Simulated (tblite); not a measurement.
**C2H5BrOSi (SMILES C=C(Br)O[SiH3]): GFN1-xTB**

What is the vertical ionisation energy of C2H5BrOSi at GFN1-xTB? The job is set up through a Python script.

Program for the calculation: tblite 0.8.0.

7 further runs of the same task are left out: 1 that didn't finish, 6 set aside as unsound or not needed.

### 1 The structure to begin with

C2H5BrOSi has 10 atoms, charge 0, and is taken as a singlet. SMILES: `C=C(Br)O[SiH3]`. The shape is that of a GFN2-xTB optimisation. This is one conformer, not always the lowest.

Bond lengths: C1–C2 1.322 Å, C2–Br3 1.927 Å, C2–O4 1.314 Å, O4–Si5 1.644 Å, C1–H6 1.073 Å, C1–H7 1.075 Å, Si5–H8 1.452 Å, Si5–H9 1.461 Å, Si5–H10 1.461 Å. Some angles: C1–C2–Br3 119.1°, C1–C2–O4 125.4°, Br3–C2–O4 115.5°, C2–O4–Si5 133.1°, C2–C1–H6 121.6°, C2–C1–H7 120.0°, O4–Si5–H8 96.8°, O4–Si5–H9 109.5°, O4–Si5–H10 109.4°, H6–C1–H7 118.4°.

### 2 Energy and forces at GFN1-xTB

Contents of xtb_job.py:

```python
import json
import numpy as np
from tblite.interface import Calculator
from tblite.interface import symbols_to_numbers

geometry = """
C     -1.382220     1.284490     0.942660
C     -0.333090     0.566290     0.579010
Br     1.272920     0.649560     1.641460
O     -0.276790    -0.220530    -0.471470
Si     0.901490    -1.184380    -1.092140
H     -1.362560     1.906950     1.816010
H     -2.286340     1.246550     0.362830
H      0.139410    -1.678130    -2.224660
H      1.266420    -2.202240    -0.109820
H      2.060760    -0.368560    -1.443860
"""
lines = [l.split() for l in geometry.strip().splitlines()]
symbols = [l[0] for l in lines]
numbers = np.array(symbols_to_numbers(symbols))
positions = np.array([l[1:4] for l in lines], float) / 0.5291772

xtb = Calculator("GFN1-xTB", numbers, positions, charge=0, uhf=0)
sp = xtb.singlepoint()

print(f"Energy: {sp.get('energy'):.8f} Eh")
eps = np.atleast_2d(sp.get("orbital-energies")) * 27.211386
occ = np.atleast_2d(sp.get("orbital-occupations"))
filled = occ.sum(axis=0) if eps.shape[0] == 1 else occ[0]
homo = np.nonzero(filled > 0.5)[0].max()
print("  MO   occupation   energy/eV")
for i in range(max(0, homo - 4), min(eps.shape[1], homo + 5)):
    print(f"{i + 1:4d} {filled[i]:10.4f} {eps[0, i]:12.4f}")
mu = sp.get("dipole") * 2.541746
print(f"dipole: {np.linalg.norm(mu):.4f} D, components " + " ".join(f"{c:.4f}" for c in mu))
q = sp.get("charges")
g = sp.get("gradient")
print("atom     charge      dE/dx        dE/dy        dE/dz   (Eh/bohr)")
for i, s in enumerate(symbols):
    print(f"{s:<2}{i + 1:<3} {q[i]:9.4f} {g[i, 0]:12.7f} {g[i, 1]:12.7f} {g[i, 2]:12.7f}")
print(f"gradient norm {np.linalg.norm(g):.6f} Eh/bohr")
out = {k: np.asarray(sp.get(k)).tolist() for k in ("energy", "gradient", "charges", "dipole", "orbital-energies", "orbital-occupations")}
out.update(symbols=symbols, positions=(positions * 0.529177210903).tolist())
json.dump(out, open("results.json", "w"))
```

Launch:

```console
python xtb_job.py
```

Standard output:

```text
------------------------------------------------------------
  cycle        total energy    energy error   density error
------------------------------------------------------------
      1     -17.28958159468  -1.7441820E+01   5.4456224E-01
      2     -17.41539393219  -1.2581234E-01   3.0190328E-01
      3     -17.40949816581   5.8957664E-03   1.3332876E-01
      4     -17.41939027569  -9.8921099E-03   3.9094032E-02
      5     -17.42284779751  -3.4575218E-03   3.8516652E-03
      6     -17.42286267905  -1.4881549E-05   1.2014907E-03
      7     -17.42286513754  -2.4584836E-06   5.1719719E-04
      8     -17.42286570917  -5.7163205E-07   1.7388993E-04
      9     -17.42286577495  -6.5778593E-08   1.8469376E-05
------------------------------------------------------------

 total:                                   0.005 sec
Energy: -17.42286577 Eh
  MO   occupation   energy/eV
  11     2.0000     -12.7987
  12     2.0000     -12.5688
  13     2.0000     -12.5358
  14     2.0000     -12.1849
  15     2.0000     -11.4740
  16     0.0000      -6.7778
  17     0.0000      -6.7565
  18     0.0000      -5.2191
  19     0.0000      -4.2427
dipole: 0.4494 D, components -0.4207 0.0583 -0.1469
atom     charge      dE/dx        dE/dy        dE/dz   (Eh/bohr)
C 1     -0.1672   -0.0009954    0.0021823    0.0017212
C 2      0.3302    0.0076167   -0.0180215   -0.0198017
Br3     -0.0733   -0.0006481    0.0032120    0.0039777
O 4     -0.3677   -0.0112066    0.0097892    0.0065520
Si5      0.3675    0.0018501    0.0009905    0.0024574
H 6      0.0446    0.0005256   -0.0017504   -0.0019160
H 7      0.0600    0.0039124   -0.0005808    0.0017578
H 8     -0.0600   -0.0060191    0.0023166   -0.0004116
H 9     -0.0670    0.0011659   -0.0022340    0.0051159
H 10    -0.0670    0.0037986    0.0040961    0.0005472
gradient norm 0.034878 Eh/bohr
```

Wall time 0.14 s (1 thread of AMD EPYC 7R13 (Zen 3), shared host).

### 3 The doublet cation: the charge distribution at GFN1-xTB

Contents of molecule.sdf:

```

     RDKit          3D

 10  9  0  0  0  0  0  0  0  0999 V2000
   -1.3822    1.2845    0.9427 C   0  0  0  0  0  0  0  0  0  0  0  0
   -0.3331    0.5663    0.5790 C   0  0  0  0  0  0  0  0  0  0  0  0
    1.2729    0.6496    1.6415 Br  0  0  0  0  0  0  0  0  0  0  0  0
   -0.2768   -0.2205   -0.4715 O   0  0  0  0  0  0  0  0  0  0  0  0
    0.9015   -1.1844   -1.0921 Si  0  0  0  0  0  4  0  0  0  0  0  0
   -1.3626    1.9070    1.8160 H   0  0  0  0  0  0  0  0  0  0  0  0
   -2.2863    1.2466    0.3628 H   0  0  0  0  0  0  0  0  0  0  0  0
    0.1394   -1.6781   -2.2247 H   0  0  0  0  0  0  0  0  0  0  0  0
    1.2664   -2.2022   -0.1098 H   0  0  0  0  0  0  0  0  0  0  0  0
    2.0608   -0.3686   -1.4439 H   0  0  0  0  0  0  0  0  0  0  0  0
  2  1  2  0
  3  2  1  0
  4  2  1  0
  5  4  1  0
  6  1  1  0
  7  1  1  0
  8  5  1  0
  9  5  1  0
 10  5  1  0
M  END
$$$$
```

Contents of calc.py:

```python
import json
import numpy as np
from tblite.interface import Calculator
from rdkit import Chem

mol = Chem.MolFromMolFile("molecule.sdf", removeHs=False, sanitize=False)
symbols = [a.GetSymbol() for a in mol.GetAtoms()]
numbers = np.array([a.GetAtomicNum() for a in mol.GetAtoms()])
positions = mol.GetConformer().GetPositions() / 0.5291772

xtb = Calculator("GFN1-xTB", numbers, positions, charge=1, uhf=1)
xtb.set("verbosity", 0)
xtb.add("bond-orders")
xtb.add("molecular-multipoles")
res = xtb.singlepoint()

thr = 0.1
print(f"E(total): {res.get('energy') * 627.5095:.8f} kcal/mol")
eps = np.atleast_2d(res.get("orbital-energies")) * 27.211386
occ = np.atleast_2d(res.get("orbital-occupations"))
filled = occ.sum(axis=0) if eps.shape[0] == 1 else occ[0]
homo = np.nonzero(filled > 0.5)[0].max()
print(f"HOMO {eps[0, homo]:.4f} eV")
if homo + 1 < eps.shape[1]:
    print(f"LUMO {eps[0, homo + 1]:.4f} eV, gap {eps[0, homo + 1] - eps[0, homo]:.4f} eV")
mu = res.get("dipole") * 2.541746
print(f"Dipole moment: {np.linalg.norm(mu):.4f} D, components " + " ".join(f"{c:.4f}" for c in mu))
q = res.get("charges")
print("atom     charge    atomic energy/Eh")
for i, (s, e) in enumerate(zip(symbols, res.get("energies"))):
    print(f"{s:<2}{i + 1:<3} {q[i]:9.4f} {e:14.6f}")
bo = res.get("bond-orders")
bo = bo[..., 0] if bo.ndim == 3 else bo
print("Bond orders above {}:".format(thr))
for i in range(len(symbols)):
    for k in range(i):
        if bo[i, k] > thr:
            print(f"  {symbols[k]}{k + 1}-{symbols[i]}{i + 1}  {bo[i, k]:.3f}")
print("traceless quadrupole (xx xy yy xz yz zz, e bohr^2):", np.round(res.get("quadrupole"), 4))
out = {k: np.asarray(res.get(k)).tolist() for k in ("energy", "gradient", "charges", "dipole", "orbital-energies", "orbital-occupations", "bond-orders", "energies", "quadrupole")}
out.update(symbols=symbols, positions=(positions * 0.529177210903).tolist())
json.dump(out, open("results.json", "w"))
```

Launch:

```console
python calc.py
```

Standard output:

```text
E(total): -10596.51696187 kcal/mol
HOMO -17.4484 eV
LUMO -12.8989 eV, gap 4.5495 eV
Dipole moment: 0.9906 D, components 0.9324 -0.2887 0.1690
atom     charge    atomic energy/Eh
C 1      0.0046      -2.081851
C 2      0.3836      -1.995301
Br3      0.0739      -3.833680
O 4     -0.3292      -4.735065
Si5      0.5221      -1.859680
H 6      0.1095      -0.477253
H 7      0.1252      -0.467528
H 8      0.0262      -0.485366
H 9      0.0419      -0.475534
H 10     0.0422      -0.475368
Bond orders above 0.1:
  C2-Br3  0.122
  C1-O4  0.950
  Br3-Si5  0.804
  Si5-H8  0.124
  Br3-H10  0.124
  H8-H10  0.125
traceless quadrupole (xx xy yy xz yz zz, e bohr^2): [  0.7813 -14.7317   0.9459 -11.0349  12.3113  -1.7272]
```

Wall time 0.2 s (1 thread of AMD EPYC 7R13 (Zen 3), shared host).

Atomic charges (e):

| atom | Mulliken |
| --- | --- |
| C1 | +0.005 |
| C2 | +0.384 |
| Br3 | +0.074 |
| O4 | -0.329 |
| Si5 | +0.522 |
| H6 | +0.109 |
| H7 | +0.125 |
| H8 | +0.026 |
| H9 | +0.042 |
| H10 | +0.042 |

### 4 Summary of results

Level: GFN1-xTB.

| quantity | value |
| --- | --- |
| singlet C2H5BrOSi: total energy | -17.42287 Eh |
| singlet C2H5BrOSi: dipole moment | 0.45 D |
| singlet C2H5BrOSi: HOMO energy | -11.47 eV |
| singlet C2H5BrOSi: LUMO energy | -6.78 eV |
| singlet C2H5BrOSi: HOMO–LUMO gap | 4.70 eV |
| singlet C2H5BrOSi: largest force on an atom | 1.431 eV/Å |
| doublet cation: total energy | -16.88662 Eh |
| doublet cation: HOMO energy (as the program lists it) | -17.45 eV |
| doublet cation: LUMO energy (as the program lists it) | -12.90 eV |
| doublet cation: largest force on an atom | 1.294 eV/Å |
| vertical ionisation energy (to the doublet cation) | 14.592 eV |

What this shows: Removing an electron at fixed nuclei costs 14.59 eV (336 kcal/mol). The largest force (singlet C2H5BrOSi) is 1.43 eV/Å: the shape isn't a stationary point for this species at this level. No empirical shift is applied, and without it xTB methods put this difference several eV too high. Mulliken charges (singlet C2H5BrOSi) run from -0.37 on O4 to +0.37 on Si5.
